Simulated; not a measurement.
**Ta2O3: a trial structure relaxed**

Where does Ta2O3 go from the start given, tetradymite type (R-3m, No. 166)?

Program: an electronic-structure code. Level of theory: DFT PBE, scalar-relativistic, plane waves, PAW. These are calculated values, not measurements.

1 further run of the same task is left out (set aside as unsound or not needed).

### 1 The system as given

Symmetry: R-3m, No. 166, trigonal system. Conventional cell: a = 3.090 Å, b = 3.090 Å, c = 21.488 Å, α = 90.00°, β = 90.00°, γ = 120.00°. Ta (site symmetry 3m) has 6 O at 2.17 to 2.29 Å as nearest neighbours. O (site symmetry -3m) is surrounded by 6 Ta at 2.29 Å. Around O (site symmetry 3m) lie 3 Ta at 2.17 Å.

Coordinates:

```
CELL_PARAMETERS angstrom
1.54518 0.89211 7.16271
-1.54518 0.89211 7.16271
0.00000 -1.78422 7.16271
ATOMIC_POSITIONS crystal
Ta 0.40000 0.40000 0.40000
Ta 0.60000 0.60000 0.60000
O 0.00000 0.00000 0.00000
O 0.20950 0.20950 0.20950
O 0.79050 0.79050 0.79050
```

### 2 Quick check of gap, pressure and forces

input.yaml reads:

```yaml
crystal:
  lattice:
    - [1.545183216, 0.8921119457, 7.1627080089]
    - [-1.545183216, 0.8921119457, 7.1627080089]
    - [0.0, -1.7842238914, 7.1627080089]
  atoms:
    - { symbol: Ta, position: [0.4, 0.4, 0.4] }
    - { symbol: Ta, position: [0.6, 0.6, 0.6] }
    - { symbol: O, position: [0.0, 0.0, 0.0] }
    - { symbol: O, position: [0.2095, 0.2095, 0.2095] }
    - { symbol: O, position: [0.7905, 0.7905, 0.7905] }
basis:
  ecutwfc: 420
kpoints:
  mp_grid: { grid: [6, 6, 6] }
hamiltonian:
  xc: pbe
scf:
  occupations: { method: gaussian, width: 0.1 }
  lower_state_search: "off"
output:
  forces: true
  stress: true
  eigenvalues: true
```

Command:

```
$ dft run input.yaml --threads 1 --pin off --max-ram 2560MiB --backend cpu --events-out ev --progress --plain --runs-dir out
```

The log of the run, shortened:

```text
[...]
SCF converged after 7 iterations
Free energy (F): -21567.307805 eV
[...]
E sigma→0 (E₀):  -21567.305137 eV
Entropy (-TS):   -0.005335 eV (-1.067 meV/atom)
Fermi energy:    15.616525 eV
[...]
--- Forces (eV/Å), atoms counted from 1 ---
  atom   1  Ta     0.00000000    -0.00000000     1.88266572
  atom   2  Ta     0.00000000     0.00000000    -1.88266572
  atom   3  O      0.00000000    -0.00000000     0.00000000
  atom   4  O      0.00000000    -0.00000000     2.91129286
  atom   5  O      0.00000000     0.00000000    -2.91129286
[...]
--- Stress (GPa, compression-positive) ---
      -18.391178       0.000000       0.000000
        0.000000     -18.391178      -0.000000
        0.000000      -0.000000      -7.608177
  P = ⅓ Tr σ = -14.7968 GPa (-147.968 kbar)
--- Band table (eV; the first three rows and the last of 32) ---
  k-point 0: bands = ["-53.9456", "-53.9363", "-20.7054", "-20.4618", "-20.1469", "-20.1469", "-20.1345", "-20.1345", "-6.5455", "-4.0154", "-3.3726", "6.3688", "8.2565", "8.2565", "8.6820", "10.5793", "10.5793", "11.5547", "11.5547", "11.6730", "14.6640", "15.2742", "15.2901", "15.2901", [...]
[...]
```

Run time: 4.8 s. Hardware: 1 thread of Arm Neoverse N1, shared host; peak memory 0.33 GiB.

The probe gives pressure -14.8 GPa, largest force 2.91 eV/Å, gap on this mesh none (metal). Stress or forces are large, so a loose relaxation on a coarse mesh comes first.

### 3 A loose first relaxation

Changes to input.yaml since step 2:

```diff
@@ -24 +24,6 @@
   eigenvalues: true
+relax:
+  adjacent_minimum: "off"
+  f_tol: 0.04
+  max_steps: 70
+  cell: { stress_tol: 0.4 }
```

Command:

```
$ dft run input.yaml --threads 1 --pin off --max-ram 2560MiB --backend cpu --events-out ev --progress --plain --runs-dir out
```

The log of the run:

```text
Warning: RAYON_NUM_THREADS=1 ignored (pool sized by the plan → 1); use --threads N
basis.fft_grid_basis auto: the FFT boxes are laid along the combinations [[1, 0, -1], [0, 1, -1], [0, 0, 1]] of the cell's own vectors, 3.090, 3.090 and 7.382 Å long. The dense box has 24×24×50 points. Along the cell's own vectors, as sized, it would have 50×50×50, 4.34 times as many. Of the 12 symmetry operations that the crystal satisfies within crystal.symmetry.tolerance (time reversal apart; of a slab, those that keep its plane) the dense box along the cell's own vectors carries 12, and the one as laid loses 8 of those. basis.fft_grid_basis: typed keeps the cell's own vectors: state it where this run's energies or levels are differenced outside the engine with another run's, or held beside a run that keeps those vectors.
Engine: dft, aarch64-unknown-linux-gnu
Pseudopotentials: kind: paw
Pseudopotential: Ta, paw, valence charge 13, recommended cutoff 420 eV (normal), Ta.paw
Pseudopotential: O, paw, valence charge 6, recommended cutoff 420 eV (normal), O.paw
Functional definition: PBE
  parameter kappa = 0.804
  parameter beta = 0.06672455060314922
  exchange = pbe_x(kappa = kappa, mu = beta*pi^2/3)
  correlation = pbe_c(beta = beta)
Crystal: 5 atoms, lattice volume = 59.242 Å³
Basis set: ecut = 420 eV, 1157 PW (Γ), FFT grids on a1−a3, a2−a3, a3, exchange–correlation on 48×48×100 points (8 copies of the dense FFT grid, shifted against one another)
Bands: 27, of which v1, the nominal top of the filled ones, is band 22 counted from 1 (21 counted from 0)
Symmetry: 12 space group operations
Space group: R-3m (ITA 166), of the structure as read, at distance tolerance 3.9e-5 Å
k-points: 32 of 216
Non-local potential: Ta, projectors of the file, l = 0: 3, l = 1: 2, l = 2: 2, l = 3: 1
Non-local potential: O, projectors of the file, l = 0: 2, l = 1: 2, l = 2: 1
PAW form: soft (Blöchl's): semilocal exchange-correlation on the pseudo side does not see the compensation charge
PAW one-centre angular grid: Ta, 590 points (default); XC on 64 Gauss nodes
PAW one-centre angular grid: O, 110 points (default); XC on 64 Gauss nodes
Initial density: superposition of atomic densities (neutral atoms: chi_scale 0, normalization atom), corrected by the library's trained network
Initial wavefunctions: pseudopotential atomic-orbital guess
Functional: x = pbe(κ = 0.804, μ = 0.2195149727645171), c = pbe(β = 0.06672455060314922)
SCF iter   1: F=—  HF=-21567.323933 eV  |F-HF|=—  |Δ(HF+E_count)|=         —  Δρ=1.26e-2  dr2=1.56e-1  ethr=1.77e-3  ⟨swp⟩=6.0  Hψ=3782  notcnv=0
preconditioner: auto → none  [insulator: Δε(μ)=0.156 eV  Ē_g=9.908 eV  σ=0.100 eV  W_gap=0.70  n_scr=16 (ndim 8)  ℏωp=25.5 eV  f_vac=0.004  D(μ)=1.32/eV (n_scr^D=4)  ε∞_Penn≈7.6]
SCF iter   2: F=—  HF=-21567.307403 eV  |F-HF|=—  |Δ(HF+E_count)|=   1.65e-2  Δρ=3.58e-3  dr2=5.66e-3  ethr=3.54e-4  ⟨swp⟩=1.5  Hψ=1154  notcnv=0  defer=2
SCF iter   3: F=—  HF=-21567.307424 eV  |F-HF|=—  |Δ(HF+E_count)|=   2.08e-5  Δρ=1.73e-3  dr2=7.62e-4  ethr=1.29e-5  ⟨swp⟩=2.0  Hψ=1118  notcnv=0  defer=2
SCF iter   4: F=—  HF=-21567.307766 eV  |F-HF|=—  |Δ(HF+E_count)|=   3.41e-4  Δρ=6.36e-4  dr2=1.61e-4  ethr=1.73e-6  ⟨swp⟩=2.0  Hψ=1215  notcnv=0  defer=2
SCF iter   5: F=—  HF=-21567.307780 eV  |F-HF|=—  |Δ(HF+E_count)|=   1.46e-5  Δρ=1.26e-4  dr2=3.18e-6  ethr=3.67e-7  ⟨swp⟩=2.0  Hψ=1278  notcnv=0  defer=2
SCF iter   6: F=—  HF=-21567.307805 eV  |F-HF|=—  |Δ(HF+E_count)|=   2.45e-5  Δρ=2.00e-5  dr2=1.16e-7  ethr=7.22e-9  ⟨swp⟩=2.0  Hψ=1482  notcnv=0  defer=2
SCF iter   7: F=-21567.307805 eV  HF=-21567.307805 eV  |F-HF|=1.68e-9  |Δ(HF+E_count)|=   1.29e-7  Δρ=4.12e-6  dr2=4.89e-9  ethr=2.27e-10  ⟨swp⟩=7.3  Hψ=3690  notcnv=0
SCF 1 converged in 7 iterations: F = -21567.307805 eV  dr2 = 4.89e-9
relax step   1: F+E_penalty+E_count = -21567.30780482 eV  Δ(F+E_penalty+E_count) = +0.000e0 eV  max|allowed force component| = 2.911e0 eV/Å  Δτ_max = 0.0000 Å  P = -14.797 GPa  Ω = 59.242 Å³  (7 SCF iters, dr2 threshold 1.00e-7 eV, accepted)
Crystal: 5 atoms, lattice volume = 58.023 Å³
Basis set: ecut = 420 eV, 1111 PW (Γ), FFT grids on a1−a3, a2−a3, a3, exchange–correlation on 48×48×100 points (8 copies of the dense FFT grid, shifted against one another)
Initial density: handed on by an earlier stage of this run
Initial wavefunctions: those handed on with the density
iter 1 solved again at ethr=5.97e-4 eV; its pass at ethr=3.10e-3 eV (dr2=2.63e-1 eV) is discarded
SCF iter   1: F=—  HF=-21568.062736 eV  |F-HF|=—  |Δ(HF+E_count)|=         —  Δρ=2.92e-2  dr2=2.62e-1  ethr=5.97e-4  ⟨swp⟩=1.0  Hψ=5854  notcnv=0
preconditioner: auto → LDOS  [insulator: Δε(μ)=0.278 eV  Ē_g=10.814 eV  σ=0.100 eV  W_gap=0.61  n_scr=18 (ndim 8)  ℏωp=25.8 eV  f_vac=0.043  D(μ)=1.02/eV (n_scr^D=4)  ε∞_Penn≈6.7  β→1.0]
SCF iter   2: F=—  HF=-21568.065586 eV  |F-HF|=—  |Δ(HF+E_count)|=   2.85e-3  Δρ=2.31e-2  dr2=2.99e-1  ethr=5.95e-4  ⟨swp⟩=2.8  Hψ=1487  notcnv=0
SCF iter   3: F=—  HF=-21568.012438 eV  |F-HF|=—  |Δ(HF+E_count)|=   5.31e-2  Δρ=3.08e-3  dr2=5.64e-3  ethr=5.95e-4  ⟨swp⟩=2.2  Hψ=1505  notcnv=0  defer=10
SCF iter   4: F=—  HF=-21568.012075 eV  |F-HF|=—  |Δ(HF+E_count)|=   3.62e-4  Δρ=5.33e-4  dr2=7.72e-5  ethr=1.28e-5  ⟨swp⟩=2.0  Hψ=1261  notcnv=0  defer=10
SCF iter   5: F=—  HF=-21568.012120 eV  |F-HF|=—  |Δ(HF+E_count)|=   4.46e-5  Δρ=1.07e-4  dr2=6.13e-6  ethr=1.76e-7  ⟨swp⟩=2.3  Hψ=1378  notcnv=0  defer=10
SCF iter   6: F=—  HF=-21568.012121 eV  |F-HF|=—  |Δ(HF+E_count)|=   8.58e-7  Δρ=4.00e-5  dr2=5.47e-7  ethr=1.14e-9  ⟨swp⟩=9.9  Hψ=4597  notcnv=0
SCF iter   7: F=-21568.012121 eV  HF=-21568.012121 eV  |F-HF|=1.00e-8  |Δ(HF+E_count)|=   1.26e-7  Δρ=6.70e-6  dr2=1.53e-8  ethr=1.14e-9  ⟨swp⟩=6.0  Hψ=3756  notcnv=0
SCF 2 converged in 7 iterations: F = -21568.012121 eV  dr2 = 1.53e-8
relax step   2: F+E_penalty+E_count = -21568.01212102 eV  Δ(F+E_penalty+E_count) = -7.043e-1 eV  max|allowed force component| = 3.480e-1 eV/Å  Δτ_max = 0.1990 Å  P = +5.715 GPa  Ω = 58.023 Å³  energy of the carried Pulay correction = +5.051e-3 eV  (7 SCF iters, dr2 threshold 5.00e-7 eV, accepted)
Crystal: 5 atoms, lattice volume = 60.596 Å³
Basis set: ecut = 420 eV, 1155 PW (Γ), FFT grids on a1−a3, a2−a3, a3, exchange–correlation on 48×48×100 points (8 copies of the dense FFT grid, shifted against one another)
iter 1 solved again at ethr=6.12e-5 eV; its pass at ethr=3.10e-3 eV (dr2=2.69e-2 eV) is discarded
SCF iter   1: F=—  HF=-21568.086226 eV  |F-HF|=—  |Δ(HF+E_count)|=         —  Δρ=7.83e-3  dr2=2.64e-2  ethr=6.12e-5  ⟨swp⟩=1.6  Hψ=5969  notcnv=0
preconditioner: auto → LDOS  [insulator: Δε(μ)=0.120 eV  Ē_g=10.605 eV  σ=0.100 eV  W_gap=0.55  n_scr=18 (ndim 8)  ℏωp=25.2 eV  f_vac=0.086  D(μ)=1.42/eV (n_scr^D=4)  ε∞_Penn≈6.7  β→1.0]
SCF iter   2: F=—  HF=-21568.082691 eV  |F-HF|=—  |Δ(HF+E_count)|=   3.54e-3  Δρ=2.88e-3  dr2=3.35e-3  ethr=6.00e-5  ⟨swp⟩=2.0  Hψ=1521  notcnv=0
SCF iter   3: F=—  HF=-21568.081598 eV  |F-HF|=—  |Δ(HF+E_count)|=   1.09e-3  Δρ=7.81e-4  dr2=2.76e-4  ethr=7.62e-6  ⟨swp⟩=2.0  Hψ=1496  notcnv=0
SCF iter   4: F=—  HF=-21568.081830 eV  |F-HF|=—  |Δ(HF+E_count)|=   2.31e-4  Δρ=1.21e-4  dr2=1.18e-5  ethr=6.28e-7  ⟨swp⟩=2.0  Hψ=1390  notcnv=0
SCF iter   5: F=-21568.081831 eV  HF=-21568.081830 eV  |F-HF|=2.83e-7  |Δ(HF+E_count)|=   4.97e-7  Δρ=2.33e-5  dr2=2.73e-7  ethr=1.14e-9  ⟨swp⟩=6.8  Hψ=4860  notcnv=0
SCF 3 converged in 5 iterations: F = -21568.081831 eV  dr2 = 2.73e-7
relax step   3: F+E_penalty+E_count = -21568.08183053 eV  Δ(F+E_penalty+E_count) = -6.971e-2 eV  max|allowed force component| = 1.214e-1 eV/Å  Δτ_max = 0.0474 Å  P = -0.554 GPa  Ω = 60.596 Å³  energy of the carried Pulay correction = -5.494e-3 eV  (5 SCF iters, dr2 threshold 5.00e-7 eV, accepted)
[... from here on, the SCF cycles and remarks between the steps are left out ...]
relax step   4: F+E_penalty+E_count = -21568.10815219 eV  Δ(F+E_penalty+E_count) = -2.632e-2 eV  max|allowed force component| = 2.459e-1 eV/Å  Δτ_max = 0.0165 Å  P = +1.672 GPa  Ω = 60.024 Å³  energy of the carried Pulay correction = -3.188e-3 eV  (6 SCF iters, dr2 threshold 5.00e-7 eV, accepted)
relax step   5: F+E_penalty+E_count = -21568.11178392 eV  Δ(F+E_penalty+E_count) = -3.632e-3 eV  max|allowed force component| = 6.078e-2 eV/Å  Δτ_max = 0.0163 Å  P = +0.112 GPa  Ω = 60.005 Å³  energy of the carried Pulay correction = -3.113e-3 eV  (5 SCF iters, dr2 threshold 5.00e-7 eV, accepted)
relax step   6: F+E_penalty+E_count = -21568.11183696 eV  Δ(F+E_penalty+E_count) = -5.305e-5 eV  max|allowed force component| = 1.720e-3 eV/Å  Δτ_max = 0.0036 Å  P = -0.173 GPa  Ω = 60.047 Å³  energy of the carried Pulay correction = -3.280e-3 eV  (5 SCF iters, dr2 threshold 2.31e-7 eV, accepted)
relax step   7: F+E_penalty+E_count = -21568.16258201 eV  Δ(F+E_penalty+E_count) = -5.075e-2 eV  max|allowed force component| = 2.880e-3 eV/Å  Δτ_max = 0.0000 Å  P = +0.787 GPa  Ω = 60.047 Å³  stress off target by 2.91e0 GPa  SCF on the basis re-selected at this cell (its energy is not comparable with the rows above)  (7 SCF iters)
relax step   8: F+E_penalty+E_count = -21568.17701609 eV  Δ(F+E_penalty+E_count) = -1.443e-2 eV  max|allowed force component| = 6.615e-2 eV/Å  Δτ_max = 0.0295 Å  P = +0.725 GPa  Ω = 60.896 Å³  energy of the carried Pulay correction = -3.490e-3 eV  (5 SCF iters, dr2 threshold 5.00e-7 eV, accepted)
relax step   9: F+E_penalty+E_count = -21568.17621216 eV  Δ(F+E_penalty+E_count) = +8.039e-4 eV  max|allowed force component| = 1.255e-1 eV/Å  Δτ_max = 0.0596 Å  P = +0.332 GPa  Ω = 62.338 Å³  energy of the carried Pulay correction = -1.044e-2 eV  (7 SCF iters, dr2 threshold 5.00e-7 eV, accepted)
relax step  10: F+E_penalty+E_count = -21568.17556150 eV  Δ(F+E_penalty+E_count) = +6.507e-4 eV  max|allowed force component| = 2.512e-2 eV/Å  Δτ_max = 0.0048 Å  P = -0.033 GPa  Ω = 62.657 Å³  energy of the carried Pulay correction = -1.215e-2 eV  (5 SCF iters, dr2 threshold 5.00e-7 eV, accepted)
relax step  11: F+E_penalty+E_count = -21568.19314637 eV  Δ(F+E_penalty+E_count) = -1.758e-2 eV  max|allowed force component| = 2.721e-2 eV/Å  Δτ_max = 0.0000 Å  P = +0.129 GPa  Ω = 62.657 Å³  stress off target by 5.65e-1 GPa  SCF on the basis re-selected at this cell (its energy is not comparable with the rows above)  (6 SCF iters)
relax step  12: F+E_penalty+E_count = -21568.19270238 eV  Δ(F+E_penalty+E_count) = +4.440e-4 eV  max|allowed force component| = 8.720e-3 eV/Å  Δτ_max = 0.0243 Å  P = +0.219 GPa  Ω = 63.281 Å³  energy of the carried Pulay correction = -2.489e-3 eV  (6 SCF iters, dr2 threshold 5.00e-7 eV, accepted)
relax step  13: F+E_penalty+E_count = -21568.19044753 eV  Δ(F+E_penalty+E_count) = +2.255e-3 eV  max|allowed force component| = 5.546e-3 eV/Å  Δτ_max = 0.0225 Å  P = +0.000 GPa  Ω = 63.930 Å³  energy of the carried Pulay correction = -5.280e-3 eV  (7 SCF iters, accepted)
iter 1 solved again at ethr=9.12e-8 eV; its pass at ethr=3.10e-3 eV (dr2=4.01e-5 eV) is discarded
SCF iter   1: F=—  HF=-21568.196010 eV  |F-HF|=—  |Δ(HF+E_count)|=         —  Δρ=3.01e-4  dr2=5.45e-6  ethr=9.12e-8  ⟨swp⟩=4.3  Hψ=6925  notcnv=0
preconditioner: auto → LDOS  [metal: Δε(μ)=0.035 eV  Ē_g=10.497 eV  σ=0.100 eV  W_gap=0.19  n_scr=18 (ndim 8)  ℏωp=24.6 eV  f_vac=0.131  D(μ)=2.64/eV (n_scr^D=24)  β→1.0]
SCF iter   2: F=—  HF=-21568.196495 eV  |F-HF|=—  |Δ(HF+E_count)|=   4.85e-4  Δρ=9.18e-5  dr2=3.71e-6  ethr=1.24e-8  ⟨swp⟩=2.2  Hψ=1333  notcnv=0
SCF iter   3: F=—  HF=-21568.196494 eV  |F-HF|=—  |Δ(HF+E_count)|=   5.84e-7  Δρ=1.79e-5  dr2=7.46e-8  ethr=8.42e-9  ⟨swp⟩=2.0  Hψ=1268  notcnv=0
SCF iter   4: F=—  HF=-21568.196495 eV  |F-HF|=—  |Δ(HF+E_count)|=   6.26e-7  Δρ=5.77e-6  dr2=2.36e-8  ethr=1.70e-10  ⟨swp⟩=2.1  Hψ=1343  notcnv=0
SCF iter   5: F=-21568.196495 eV  HF=-21568.196495 eV  |F-HF|=2.34e-9  |Δ(HF+E_count)|=   1.45e-9  Δρ=1.65e-6  dr2=2.86e-9  ethr=7.27e-12  ⟨swp⟩=5.1  Hψ=4304  notcnv=0
SCF 14 converged in 5 iterations: F = -21568.196495 eV  dr2 = 2.86e-9
relax step  14: F+E_penalty+E_count = -21568.19649494 eV  Δ(F+E_penalty+E_count) = -6.047e-3 eV  max|allowed force component| = 6.073e-3 eV/Å  Δτ_max = 0.0000 Å  P = +0.045 GPa  Ω = 63.930 Å³  stress off target by 2.45e-1 GPa  SCF on the basis re-selected at this cell (its energy is not comparable with the rows above)  (5 SCF iters)
basis re-selected at this cell: Δ(F+E_penalty+E_count) = -6.047e-3 eV, ΔP = +0.045 GPa vs the last step (what re-selecting the basis moved, of the pressure what is left beyond the Pulay correction that the steps carried, after the strain that the cell walked since its last selection, with what the two solves' SCF thresholds leave and, on support functions, any second-order correction that the steps lacked; it is no measure of the basis error at this ecutwfc). This SCF's stress stands 2.45e-1 GPa from its target on what of the cell is left free (relax.cell.stress_tol is 4.00e-1 GPa) and its largest allowed force component is 6.07e-3 eV/Å (relax.f_tol is 4.00e-2 eV/Å): within both
SCF converged after 5 iterations
Free energy (F): -21568.196495 eV
Harris-Foulkes:  -21568.196495 eV  (|F-HF|=2.34e-9)
Internal energy: -21568.183287 eV  (E = F + TS)
E sigma→0 (E₀):  -21568.189891 eV
Entropy (-TS):   -0.013208 eV (-2.642 meV/atom)
Fermi energy:    13.772252 eV
--- Per-component energies (eV) ---
  E_band       = -340.868694
  E_kinetic    = 1260.270822
  E_local      = -3425.653863  (includes V_loc(G=0)·N_el)
  E_nonlocal   = 173.882417
  E_hartree    = 1337.287642
  E_xc         = -658.316540
  E_vxc        = -690.724535  (∫ρ·V_xc dr)
  E_paw        = -17267.560137  (= ΣΔE_a)
  E_vpaw       = -333.225368  (= ΣTr[D̂ρ^β])
  E_aug_tail   = 0.007752  (compensation charges beyond the density's cutoff)
  E_ewald      = -2988.101380
  E_smearing   = -0.013208  (= −TS)
  E_closure    = -0.000000  (closes the sum)
  Σ components = -21568.196495   (vs F -21568.196495, Δ=0.00e0)
--- Forces (eV/Å), atoms counted from 1 ---
  atom   1  Ta     0.00000000     0.00000000    -0.00607260
  atom   2  Ta    -0.00000000     0.00000000     0.00607260
  atom   3  O     -0.00000000    -0.00000000    -0.00000000
  atom   4  O      0.00000000    -0.00000000    -0.00560661
  atom   5  O      0.00000000     0.00000000     0.00560661
  max |Σ_I F_I| component: 1.73e-18 eV/Å
--- Stress (GPa, compression-positive) ---
       -0.054460       0.000000       0.000000
        0.000000      -0.054460      -0.000000
        0.000000      -0.000000       0.244608
  P = ⅓ Tr σ = 0.0452 GPa (0.452 kbar)
--- Band table (eV; the first three rows and the last of 32) ---
  k-point 0: bands = ["-55.4831", "-55.4793", "-22.3501", "-22.1950", "-21.5504", "-21.5504", "-21.5470", "-21.5470", "-8.2377", "-6.1033", "-5.9059", "4.4697", "6.5376", "7.2115", "7.2115", "8.4459", "8.4490", "8.4490", "9.3112", "9.3112", "12.9041", "14.0196", "14.0196", "14.1990", "14.3067", "14.5365", "14.5365"]
  k-point 1: bands = ["-55.4629", "-55.4595", "-22.2799", "-22.1528", "-21.8404", "-21.8276", "-21.6133", "-21.6048", "-7.9880", "-5.9517", "-5.8829", "4.7161", "6.4739", "7.2606", "7.3201", "7.6431", "8.1001", "8.5964", "9.0492", "9.0841", "12.8463", "13.4177", "13.7704", "14.3771", "14.5146", "15.0080", "15.6863"]
  k-point 2: bands = ["-55.4220", "-55.4198", "-22.3994", "-22.3703", "-22.1294", "-22.0386", "-21.7342", "-21.7204", "-7.6539", "-5.7505", "-5.6777", "4.9829", "5.0793", "6.9768", "7.0353", "7.7586", "8.2568", "8.5914", "8.6598", "9.0622", "12.0074", "12.8411", "14.1665", "15.3834", "15.9963", "16.5922", "16.8517"]
  k-point 31: bands = ["-55.4831", "-55.4793", "-22.3498", "-22.1953", "-21.5504", "-21.5504", "-21.5470", "-21.5470", "-8.2340", "-6.1603", "-5.8509", "4.3963", "6.8694", "7.2097", "7.2097", "8.0751", "8.4579", "8.4579", "9.3031", "9.3031", "13.3358", "13.8352", "14.0179", "14.0179", "14.4411", "14.5391", "14.5391"]
--- Relaxed structure (11 steps of the walk, 11 accepted, 3 SCFs on fresh bases) ---
  F+E_penalty+E_count = -21568.19649494 eV   max|allowed force component| = 6.073e-3 eV/Å   (the final SCF, on the basis selected at the relaxed cell)
  cell:  # Å, volume = 63.9304 Å³
    - [1.4639812688327773, 0.8452299796491738, 8.610845831932778]
    - [-1.4639812688327773, 0.8452299796491738, 8.610845831932778]
    - [-5.491566267750628e-33, -1.6904599592983476, 8.610845831932778]
  atoms:
    - { symbol: Ta, position: [0.394811966471773, 0.394811966471773, 0.394811966471773] }
    - { symbol: Ta, position: [0.6051880335282269, 0.6051880335282269, 0.6051880335282269] }
    - { symbol: O, position: [1.9375057297562362e-19, 1.9375057297562044e-19, 1.9375057297562008e-19] }
    - { symbol: O, position: [0.2259334808673367, 0.2259334808673367, 0.2259334808673367] }
    - { symbol: O, position: [0.7740665191326632, 0.7740665191326632, 0.7740665191326632] }
```

Wall time 86 s (1 thread of Arm Neoverse N1, shared host); peak memory 0.35 GiB.

The steps of the relaxation:

```csv
step,energy from step 1 (eV/cell),largest force component (eV/Å),pressure (GPa),volume (Å³)
1,0.0000,2.9113,-14.80,59.24
2,-0.7043,0.3480,5.71,58.02
3,-0.7740,0.1214,-0.55,60.60
4,-0.8003,0.2459,1.67,60.02
5,-0.8040,0.0608,0.11,60.01
6,-0.8040,0.0017,-0.17,60.05
7,-0.8548,0.0029,0.79,60.05
8,-0.8692,0.0661,0.73,60.90
9,-0.8684,0.1255,0.33,62.34
10,-0.8678,0.0251,-0.03,62.66
11,-0.8853,0.0272,0.13,62.66
12,-0.8849,0.0087,0.22,63.28
13,-0.8826,0.0055,0.00,63.93
14,-0.8887,0.0061,0.05,63.93
```

Step 1 is the start. Steps 7, 11, 14 each repeat the geometry before them on a plane-wave basis chosen anew, so the energy can jump there without any move. The walk judges its steps with a correction for the finite basis (Pulay term) that this column leaves out, so accepted steps can climb here and lower ones be refused.

Lengths and angles in the start's conventional setting:

|  | before | after | change |
| --- | --- | --- | --- |
| a (Å) | 3.090 | 2.928 | -5.3 % |
| b (Å) | 3.090 | 2.928 | -5.3 % |
| c (Å) | 21.488 | 25.833 | +20.2 % |
| volume (Å³/atom) | 11.85 | 12.79 | +7.9 % |
| shortest distance (Å) | 2.166 | 2.065 | -4.7 % |
| space group (0.01 Å) | R-3m | R-3m | same |

Forces and stress were held to the start's 12 operations: a distortion of lower symmetry was not tested.

(Continued in part 2 of 2.)
